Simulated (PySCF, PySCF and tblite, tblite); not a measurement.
# furfurylamine (C₅H₇NO): a path driven as pyramidal inversion, and NMR exchange

How fast is pyramidal inversion in furfurylamine (C₅H₇NO) (`NCc1ccco1`), and when do the exchanging lines merge?

Programs: PySCF 2.14.0 with density-fitted response routines of our own, and tblite 0.8.0. All values are computed, except where a source is named. Atoms count from 0 throughout.

## Step 1: The starting structure

14 atoms, charge 0, multiplicity 1; geometry from: force field or distance geometry start.

Bonds of the start (Å): C1–C2 1.50, C1–H10 1.10, C1–H9 1.08, C2–C3 1.36, C2–O6 1.37, C3–C4 1.41, C3–H11 1.09, C4–C5 1.38, C4–H12 1.08, C5–H13 1.09, C5–O6 1.35, N0–C1 1.46, N0–H7 1.02, N0–H8 1.02.

## Step 2: GFN2-xTB relaxation, start minimum

Job settings and geometry (Å):

```
{"job": {"xc": "GFN2-xTB", "basis": "xTB", "kind": "relax"}, "charge": 0, "multiplicity": 1}
N     -2.314600     0.222600     0.530600
C     -1.514400    -0.181600    -0.620700
C     -0.052200    -0.095700    -0.290000
C      0.943400    -1.020200    -0.171900
C      2.119200    -0.310000     0.166200
C      1.753200     1.016600     0.204100
O      0.436200     1.162500    -0.068000
H     -2.048200    -0.333400     1.341200
H     -2.040200     1.175300     0.773400
H     -1.747600     0.448900    -1.466700
H     -1.774400    -1.215200    -0.886800
H      0.835300    -2.099800    -0.284900
H      3.105000    -0.703700     0.344700
H      2.298600     1.933200     0.406500
```

On the command line:

```console
$ OMP_NUM_THREADS=1 python ens_run.py task.json out
```

This one command runs the whole study; its stages follow in the order run.

What it wrote:

```text
step      E/eV     max force
  0    -577.72720    0.943
  1    -577.76013    0.546
  2    -577.77058    0.252
  3    -577.77678    0.181
  4    -577.77980    0.151
  5    -577.78233    0.131
  6    -577.78492    0.119
  7    -577.78664    0.128
  8    -577.78807    0.107
  9    -577.78946    0.088
 10    -577.79063    0.089
 11    -577.79136    0.061
 12    -577.79190    0.071
 13    -577.79239    0.060
 14    -577.79277    0.050
 15    -577.79304    0.040
 16    -577.79328    0.050
 17    -577.79358    0.060
 18    -577.79395    0.051
 19    -577.79435    0.050
 20    -577.79470    0.048
 21    -577.79499    0.047
 22    -577.79519    0.039
 23    -577.79534    0.031
 24    -577.79544    0.031
 25    -577.79554    0.031
 26    -577.79567    0.034
 27    -577.79580    0.038
 28    -577.79595    0.033
 29    -577.79609    0.032
 30    -577.79622    0.035
 31    -577.79634    0.028
 32    -577.79643    0.024
 33    -577.79649    0.021
 34    -577.79655    0.024
 35    -577.79660    0.021
 36    -577.79664    0.014
 37    -577.79668    0.014
 38    -577.79671    0.022
 39    -577.79676    0.029
 40    -577.79683    0.029
 41    -577.79689    0.018
 42    -577.79695    0.016
 43    -577.79698    0.013
 44    -577.79701    0.015
 45    -577.79703    0.014
 46    -577.79706    0.015
 47    -577.79710    0.015
 48    -577.79714    0.017
 49    -577.79720    0.020
 50    -577.79726    0.023
 51    -577.79733    0.024
 52    -577.79743    0.028
 53    -577.79761    0.039
 54    -577.79793    0.054
 55    -577.79839    0.064
 56    -577.79896    0.060
 57    -577.79948    0.057
 58    -577.79986    0.051
 59    -577.80024    0.057
 60    -577.79956    0.138
 61    -577.80078    0.050
 62    -577.80104    0.039
 63    -577.80139    0.038
 64    -577.80147    0.024
 65    -577.80152    0.021
 66    -577.80171    0.020
 67    -577.80177    0.021
 68    -577.80185    0.024
 69    -577.80191    0.024
 70    -577.80200    0.026
 71    -577.80214    0.031
 72    -577.80233    0.034
 73    -577.80254    0.028
 74    -577.80262    0.038
 75    -577.80267    0.032
 76    -577.80276    0.019
 77    -577.80280    0.016
 78    -577.80286    0.014
 79    -577.80290    0.012
 80    -577.80292    0.012
 81    -577.80294    0.011
 82    -577.80295    0.007
 83    -577.80295    0.006
 84    -577.80296    0.005
 85    -577.80296    0.005
 86    -577.80297    0.006
 87    -577.80297    0.006
 88    -577.80298    0.006
 89    -577.80299    0.005
 90    -577.80299    0.005
 91    -577.80300    0.004
 92    -577.80300    0.003
 93    -577.80300    0.003
 94    -577.80300    0.003
```

Relaxing gained 0.076 eV and moved the atoms by 0.29 Å on average (rms).

## Step 3: Relaxed scan, inversion

Job settings and geometry (Å):

```
{"job": {"xc": "GFN2-xTB", "basis": "xTB", "coordinate": [["t", [8, 1, 7, 0], 0.3333333333333333], ["t", [1, 7, 8, 0], 0.3333333333333333], ["t", [7, 8, 1, 0], 0.3333333333333333]], "kind": "drive"}, "charge": 0, "multiplicity": 1}
N     -2.337730     0.026111     0.547603
C     -1.492402    -0.068717    -0.637033
C     -0.024653     0.001946    -0.343258
C      0.873659    -0.960527     0.017315
C      2.103046    -0.293955     0.243313
C      1.859933     1.022655     0.010290
O      0.576811     1.212671    -0.341327
H     -2.114430    -0.722445     1.195573
H     -2.169254     0.906143     1.024587
H     -1.764684     0.752496    -1.304664
H     -1.718233    -1.017206    -1.130623
H      0.685978    -2.011570     0.102635
H      3.032332    -0.737409     0.536737
H      2.488948     1.889333     0.056686
```

What it wrote:

```text
point  coordinate     E/eV
  0     28.100     -577.76067
  1     19.300     -577.67026
  2     10.100     -577.57676
  3      0.400     -577.52035
  4     -9.200     -577.51296
  5    -18.600     -577.55237
  6    -27.500     -577.60280
  7    -35.700     -577.72342
```

The highest point is number 4, 5.7 kcal/mol above the first.

## Step 4: Nudged elastic band, leg 1

The job, as its differences from that of step 3:

```diff
@@ -1,2 +1,2 @@
-{"job": {"xc": "GFN2-xTB", "basis": "xTB", "coordinate": [["t", [8, 1, 7, 0], 0.3333333333333333], ["t", [1, 7, 8, 0], 0.3333333333333333], ["t", [7, 8, 1, 0], 0.3333333333333333]], "kind": "drive"}, "charge": 0, "multiplicity": 1}
+{"job": {"xc": "GFN2-xTB", "basis": "xTB", "kind": "neb"}, "charge": 0, "multiplicity": 1}
 N     -2.337730     0.026111     0.547603
```

What it wrote:

```text
image   E - E0 / eV
  0       0.0000
  1       0.0192
  2       0.2932
  3       0.1817
  4       0.1456
  5       0.0987
  6       0.0789
```

The highest point is number 2, 6.8 kcal/mol above the first.

## Step 5: Saddle search, leg 1

Job settings and geometry (Å):

```
{"job": {"xc": "GFN2-xTB", "basis": "xTB", "kind": "saddle"}, "charge": 0, "multiplicity": 1}
N     -2.230951     0.037335     0.656704
C     -1.450840    -0.057152    -0.544979
C      0.031446     0.009301    -0.284602
C      0.944659    -0.957391     0.022668
C      2.187109    -0.297087     0.186776
C      1.937273     1.020672    -0.032912
O      0.638488     1.215585    -0.316387
H     -2.582121    -0.785485     1.096766
H     -2.566353     0.923646     0.967792
H     -1.708320     0.764356    -1.222681
H     -1.665475    -1.004267    -1.049906
H      0.761490    -2.008670     0.110064
H      3.128558    -0.743134     0.434568
H      2.575037     1.882291    -0.023869
```

What it wrote:

```text
step      E/eV     max force
  0    -577.50981   0.0806
  1    -577.51047   0.1883
  2    -577.51079   0.0648
  3    -577.51093   0.0107
  4    -577.51094   0.1299
  5    -577.51101   0.0385
  6    -577.51097   0.0037
  7    -577.51103   0.0139
  8    -577.51107   0.0212
  9    -577.51112   0.0276
 10    -577.51118   0.0279
 11    -577.51124   0.0203
 12    -577.51130   0.0256
 13    -577.51137   0.0057
 14    -577.51134   0.0685
 15    -577.51139   0.0144
 16    -577.51141   0.0032
lowest wavenumbers (cm-1): -748.7 24.0 90.4 141.4 287.7 396.4
```

Point group C1; 1 imaginary mode, 749i cm⁻¹, carried by H7, H8, N0. Steps downhill from it reached both ends.

## Step 6: DFT refinement, start: PBE0-D3(BJ)/def2-SVP

Job settings and geometry (Å):

```
{"job": {"xc": "PBE0", "basis": "def2-SVP", "kind": "refine"}, "charge": 0, "multiplicity": 1}
N     -2.337730     0.026111     0.547603
C     -1.492402    -0.068717    -0.637033
C     -0.024653     0.001946    -0.343258
C      0.873659    -0.960527     0.017315
C      2.103046    -0.293955     0.243313
C      1.859933     1.022655     0.010290
O      0.576811     1.212671    -0.341327
H     -2.114430    -0.722445     1.195573
H     -2.169254     0.906143     1.024587
H     -1.764684     0.752496    -1.304664
H     -1.718233    -1.017206    -1.130623
H      0.685978    -2.011570     0.102635
H      3.032332    -0.737409     0.536737
H      2.488948     1.889333     0.056686
```

What it wrote:

```text
step      E/eV     max force
  0     -8818.94360   0.9323
  1     -8818.99500   0.1432
  2     -8819.00247   0.1539
  3     -8819.00851   0.2355
  4     -8819.01144   0.2547
  5     -8818.98648   0.8823
  6     -8819.01751   0.1816
  7     -8819.01905   0.2006
  8     -8819.02012   0.1087
  9     -8819.02077   0.0495
 10     -8819.02114   0.0291
 11     -8819.02134   0.0252
 12     -8819.02140   0.0137
```

It took 3.7 min on 1 thread of Arm Neoverse N1, shared host; peak memory 0.57 GiB.

Gain 0.078 eV; displacement 0.32 Å root mean square.

**DFT refinement, saddle of leg 1: PBE0-D3(BJ)/def2-SVP**

Job settings and geometry (Å):

```
{"job": {"xc": "PBE0", "basis": "def2-SVP", "kind": "refine"}, "charge": 0, "multiplicity": 1}
N     -2.210212    -0.012741     0.653793
C     -1.453313    -0.043976    -0.565224
C      0.028945     0.015821    -0.313094
C      0.926207    -0.942881     0.058142
C      2.170910    -0.285643     0.215555
C      1.937142     1.022860    -0.067981
O      0.645952     1.214868    -0.386539
H     -2.654265    -0.833540     1.001883
H     -2.400427     0.860249     1.097240
H     -1.719852     0.806196    -1.206400
H     -1.681312    -0.968236    -1.102002
H      0.726974    -1.985655     0.197688
H      3.103981    -0.728492     0.498396
H      2.579269     1.881172    -0.081458
```

What it wrote:

```text
step      E/eV     max force
  0     -8818.67708   1.0314
  1     -8818.72297   0.4110
  2     -8818.73565   0.0743
  3     -8818.73737   0.2978
  4     -8818.73818   0.0820
  5     -8818.74028   0.0474
  6     -8818.74315   0.0466
  7     -8818.74622   0.1609
  8     -8818.74444   0.0239
  9     -8818.74665   0.1100
 10     -8818.74539   0.0212
 11     -8818.74637   0.0462
 12     -8818.74585   0.0247
 13     -8818.74610   0.0163
 14     -8818.74660   0.0143
```

Run time: 4.1 min. Hardware: 1 thread of Arm Neoverse N1, shared host; peak memory 0.57 GiB.

Gain 0.070 eV; displacement 0.19 Å root mean square.

DFT refinement, end: PBE0-D3(BJ)/def2-SVP:

Job settings and geometry (Å):

```
{"job": {"xc": "PBE0", "basis": "def2-SVP", "kind": "refine"}, "charge": 0, "multiplicity": 1}
N     -2.154458    -0.167652     0.751314
C     -1.440720    -0.154905    -0.522866
C      0.027508    -0.033973    -0.280814
C      0.974229    -0.959485     0.044216
C      2.191842    -0.249820     0.184405
C      1.893967     1.052670    -0.063852
O      0.587309     1.194376    -0.344157
H     -3.153707    -0.237245     0.592709
H     -1.977729     0.693699     1.257948
H     -1.748211     0.669518    -1.188056
H     -1.646951    -1.104467    -1.024107
H      0.820831    -2.011204     0.168380
H      3.150589    -0.655942     0.433903
H      2.496623     1.939067    -0.076238
```

What it wrote:

```text
step      E/eV     max force
  0     -8818.87475   0.8814
  1     -8818.91808   0.1869
  2     -8818.92167   0.2324
  3     -8818.89728   0.6372
  4     -8818.92539   0.0855
  5     -8818.92876   0.0521
  6     -8818.93237   0.0931
  7     -8818.93338   0.3073
  8     -8818.93761   0.1557
  9     -8818.93846   0.1081
 10     -8818.94109   0.0832
 11     -8818.94143   0.1461
 12     -8818.94214   0.0549
 13     -8818.94232   0.0521
 14     -8818.94241   0.0242
 15     -8818.94244   0.0254
 16     -8818.94246   0.0050
```

It took 4.7 min on 1 thread of Arm Neoverse N1, shared host; peak memory 0.57 GiB.

Gain 0.068 eV; displacement 0.37 Å root mean square.

## Step 7: Shieldings, start: PBE0/pcSseg-1

Job settings and geometry (Å):

```
{"job": {"kind": "nmr", "xc": "PBE0", "basis": "pcSseg-1", "pop": false}, "charge": 0, "multiplicity": 1}
N     -2.337730     0.026111     0.547603
C     -1.492402    -0.068717    -0.637033
C     -0.024653     0.001946    -0.343258
C      0.873659    -0.960527     0.017315
C      2.103046    -0.293955     0.243313
C      1.859933     1.022655     0.010290
O      0.576811     1.212671    -0.341327
H     -2.114430    -0.722445     1.195573
H     -2.169254     0.906143     1.024587
H     -1.764684     0.752496    -1.304664
H     -1.718233    -1.017206    -1.130623
H      0.685978    -2.011570     0.102635
H      3.032332    -0.737409     0.536737
H      2.488948     1.889333     0.056686
```

What it wrote:

```text
coarse grid: 11920 points
cycle   1  E = -324.1721214309  dE =  1.274e+00  |g| = 5.085e-01  |ddm| = 3.445e+00
cycle   2  E = -324.1529033863  dE =  1.922e-02  |g| = 6.182e-01  |ddm| = 8.474e-01
cycle   3  E = -324.2277044999  dE = -7.480e-02  |g| = 7.343e-02  |ddm| = 4.236e-01
cycle   4  E = -324.2286460954  dE = -9.416e-04  |g| = 2.895e-02  |ddm| = 7.115e-02
cycle   5  E = -324.2288061323  dE = -1.600e-04  |g| = 9.830e-03  |ddm| = 2.798e-02
cycle   6  E = -324.2288233213  dE = -1.719e-05  |g| = 4.520e-03  |ddm| = 1.164e-02
cycle   7  E = -324.2288280678  dE = -4.747e-06  |g| = 6.865e-04  |ddm| = 4.073e-03
final grid: 115848 points
cycle   8  E = -324.2780673694  dE = -2.647e-05  |g| = 1.138e-02  |ddm| = 3.140e-02
cycle   9  E = -324.2780366883  dE =  3.068e-05  |g| = 1.733e-02  |ddm| = 1.811e-02
cycle  10  E = -324.2780918139  dE = -5.513e-05  |g| = 2.304e-03  |ddm| = 1.131e-02
cycle  11  E = -324.2780930078  dE = -1.194e-06  |g| = 3.225e-04  |ddm| = 2.093e-03
cycle  12  E = -324.2780930274  dE = -1.952e-08  |g| = 1.525e-04  |ddm| = 3.744e-04
cycle  13  E = -324.2780930331  dE = -5.753e-09  |g| = 2.395e-05  |ddm| = 1.371e-04
cycle  14  E = -324.2780930332  dE = -8.413e-11  |g| = 1.499e-05  |ddm| = 3.257e-05
converged SCF energy = -324.2780930332

GIAO shielding tensors (ppm)
atom      isotropic    diamagn.    paramagn.     s11        s22        s33       span
  0 N      213.858     316.755    -102.897    187.503    217.804    236.267     48.764
  1 C      141.618     240.468     -98.850    119.706    145.599    159.549     39.843
  2 C       20.485     259.317    -238.833    -61.715     23.206     99.963    161.678
  3 C       75.217     254.191    -178.975     -5.753     71.152    160.251    166.004
  4 C       68.877     256.790    -187.913    -19.752     65.674    160.709    180.461
  5 C       41.955     251.284    -209.329    -35.664     53.648    107.881    143.545
  6 O       32.221     398.653    -366.433   -103.380    -40.478    240.519    343.899
  7 H       31.202      32.118      -0.916     25.038     29.566     39.001     13.963
  8 H       30.690      31.947      -1.257     24.277     29.457     38.337     14.060
  9 H       27.773      27.998      -0.225     23.340     27.591     32.387      9.047
 10 H       27.814      28.720      -0.906     22.996     27.643     32.803      9.807
 11 H       25.313      33.693      -8.379     22.998     25.298     27.644      4.646
 12 H       25.097      31.405      -6.308     23.338     25.711     26.241      2.903
 13 H       24.344      30.146      -5.802     21.437     25.432     26.162      4.725
```

Wall time 24 s (1 thread of Arm Neoverse N1, shared host); peak memory 0.75 GiB.

In short: HOMO -6.32 eV, LUMO 0.28 eV; dipole 1.40 D.

(Part 1 of 2 ends here.)
